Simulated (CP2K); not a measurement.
# GFN1-xTB run of C2H7NSi (SMILES NC1C[SiH2]1)

Aim: the vertical ionisation energy of C2H7NSi at GFN1-xTB, from 2 runs. 

Program for the calculation: CP2K 2026.2.

3 further runs of the same task are left out: 2 that didn't finish, 1 set aside as unsound or not needed.

## (1) The system as given

The species is C2H7NSi (11 atoms), meant as a singlet with charge 0. SMILES: `NC1C[SiH2]1`. Geometry: relaxed at PBE0-D4/def2-TZVP. This is one conformer, not always the lowest.

Bond lengths: N1–C2 1.437 Å, C2–C3 1.539 Å, C2–Si4 1.862 Å, C3–Si4 1.848 Å, N1–H5 1.011 Å, N1–H6 1.014 Å, C2–H7 1.094 Å, C3–H8 1.085 Å, C3–H9 1.086 Å, Si4–H10 1.479 Å, Si4–H11 1.476 Å. Some angles: N1–C2–C3 114.5°, N1–C2–Si4 118.4°, C3–C2–Si4 65.0°, C2–C3–Si4 65.9°, C2–Si4–C3 49.0°, N1–C2–H7 118.0°, C3–C2–H7 113.0°, Si4–C2–H7 116.4°, C2–N1–H5 111.6°, C2–N1–H6 111.3°.

## (2) The energy at GFN1-xTB

File mol.inp:

```
&FORCE_EVAL
 METHOD Quickstep
 &DFT
  &QS
   METHOD XTB
   EPS_DEFAULT 1.0E-10
   &XTB
    GFN_TYPE 1
    CHECK_ATOMIC_CHARGES F
   &END
  &END
  &POISSON
   PERIODIC NONE
   POISSON_SOLVER ANALYTIC
  &END
  &SCF
   SCF_GUESS ATOMIC
   EPS_SCF 1.0E-07
   MAX_SCF 40
   &OT
    MINIMIZER CG
    PRECONDITIONER FULL_SINGLE_INVERSE
   &END
   &OUTER_SCF
    EPS_SCF 1.0E-07
    MAX_SCF 10
   &END
  &END
  &PRINT
   &MOMENTS
    PERIODIC F
    REFERENCE COM
    MAX_MOMENT 1
   &END
   &MO_CUBES
    NLUMO 3
    NHOMO -1
    WRITE_CUBE F
   &END
   &HIRSHFELD OFF
   &END
  &END
 &END
 &SUBSYS
  &CELL
   ABC 20.1 19.3 19.3
   PERIODIC NONE
  &END
  &COORD
   N      8.455450    10.694050     9.178550
   C      9.840750    10.455350     9.477650
   C     10.088750     9.348250    10.517950
   Si    10.637650     8.912050     8.807650
   H      8.342250    11.156250     8.286750
   H      8.018650    11.269450     9.890250
   H     10.494050    11.322150     9.611350
   H     10.817750     9.556250    11.294050
   H      9.184750     8.870950    10.883350
   H     12.081350     8.928050     8.487250
   H      9.822950     7.977850     8.005950
  &END
 &END
&END
&GLOBAL
 PROJECT mol
 RUN_TYPE ENERGY
 PRINT_LEVEL MEDIUM
&END
```

The run is started by

```
$ OMP_NUM_THREADS=1 cp2k.psmp mol.inp > mol.out
```

What it wrote:

```text
CP2K| version string:                                       CP2K version 2026.2
[...]
 GLOBAL| Method name                                                        CP2K
[...]
 GLOBAL| Run type                                                         ENERGY
[...]
                             - Atoms:                                         11
[...]
                             - Spherical basis functions:                     35
[...]
 Number of electrons:                                                         24
[...]
     1 OT CG       0.80E-01    0.0     0.05191666       -12.9485724650 -1.29E+01
[...]
    16 OT CG       0.71E-01    0.0     0.00000006       -12.9865415674 -3.02E-13
  *** SCF run converged in    16 steps ***
[...]
 TB_DIPOLE| Moment [Debye]          0.19827331       0.60174535      -0.20270636
 TB_DIPOLE| Derivative [a.u.]       0.00000000       0.00000000       0.00000000
[...]
 ENERGY| Total FORCE_EVAL ( QS ) energy [hartree]            -12.986541567356589
[...]
```

Run time: 0.42 s. Hardware: 1 thread of Arm Neoverse V2, shared host.

## (3) The doublet cation at the same level

File molecule.inp:

```
&GLOBAL
  PROJECT molecule
  RUN_TYPE ENERGY
  PRINT_LEVEL MEDIUM
&END GLOBAL
&FORCE_EVAL
  METHOD Quickstep
  &DFT
    CHARGE 1
    MULTIPLICITY 2
    UNRESTRICTED_KOHN_SHAM T
    &QS
      METHOD XTB
      EPS_DEFAULT 1.0E-10
      &XTB
        GFN_TYPE 1
        CHECK_ATOMIC_CHARGES F
      &END XTB
    &END QS
    &POISSON
      PERIODIC NONE
      POISSON_SOLVER ANALYTIC
    &END POISSON
    &SCF
      SCF_GUESS ATOMIC
      EPS_SCF 1.0E-07
      MAX_SCF 40
      &OT
        MINIMIZER CG
        PRECONDITIONER FULL_SINGLE_INVERSE
      &END OT
      &OUTER_SCF
        EPS_SCF 1.0E-07
        MAX_SCF 10
      &END OUTER_SCF
    &END SCF
    &PRINT
      &MOMENTS
        PERIODIC F
        REFERENCE COM
        MAX_MOMENT 1
      &END MOMENTS
      &MO_CUBES
        NLUMO 3
        NHOMO -1
        WRITE_CUBE F
      &END MO_CUBES
      &HIRSHFELD OFF
      &END HIRSHFELD
    &END PRINT
  &END DFT
  &SUBSYS
    &CELL
      ABC 20.1 19.3 19.3
      PERIODIC NONE
    &END CELL
    &COORD
      N      8.455450    10.694050     9.178550
      C      9.840750    10.455350     9.477650
      C     10.088750     9.348250    10.517950
      Si    10.637650     8.912050     8.807650
      H      8.342250    11.156250     8.286750
      H      8.018650    11.269450     9.890250
      H     10.494050    11.322150     9.611350
      H     10.817750     9.556250    11.294050
      H      9.184750     8.870950    10.883350
      H     12.081350     8.928050     8.487250
      H      9.822950     7.977850     8.005950
    &END COORD
  &END SUBSYS
&END FORCE_EVAL
```

The run is started by

```
$ OMP_NUM_THREADS=1 cp2k.psmp molecule.inp > molecule.out
```

What it wrote:

```text
CP2K| version string:                                       CP2K version 2026.2
[...]
 GLOBAL| Method name                                                        CP2K
[...]
 GLOBAL| Run type                                                         ENERGY
[...]
                             - Atoms:                                         11
[...]
                             - Spherical basis functions:                     35
[...]
 Number of electrons:                                                         12
[...]
     1 OT CG       0.80E-01    0.0     0.03848747       -12.4355235188 -1.24E+01
[...]
    21 OT CG       0.17E+00    0.0     0.00000008       -12.5077630756 -1.66E-12
  *** SCF run converged in    21 steps ***
[...]
 TB_DIPOLE| Moment [Debye]          0.56087881       0.71007045      -0.09501797
 TB_DIPOLE| Derivative [a.u.]       0.00000000       0.00000000       0.00000000
[...]
 ENERGY| Total FORCE_EVAL ( QS ) energy [hartree]            -12.507763075598499
[...]
```

Run time: 0.63 s. Hardware: 1 thread of Arm Neoverse V2, shared host.

## (4) Summary of results

Level: GFN1-xTB.

```
                                                  quantity         value
                             singlet C2H7NSi: total energy  -12.98654 Eh
singlet C2H7NSi: dipole moment (from atomic charges alone)        0.67 D
                              singlet C2H7NSi: HOMO energy     -10.12 eV
                        singlet C2H7NSi: dispersion energy  -8.81 kJ/mol
                              doublet cation: total energy  -12.50776 Eh
        doublet cation: HOMO energy (highest over α and β)     -16.00 eV
                         doublet cation: dispersion energy  -8.81 kJ/mol
        vertical ionisation energy (to the doublet cation)     13.028 eV
```

The vertical ionisation energy comes to 13.03 eV (300 kcal/mol). No empirical shift is applied, and without it xTB methods put this difference several eV too high. The dipole (singlet C2H7NSi) comes from point charges on the atoms alone, without atomic dipoles, so it is partial.
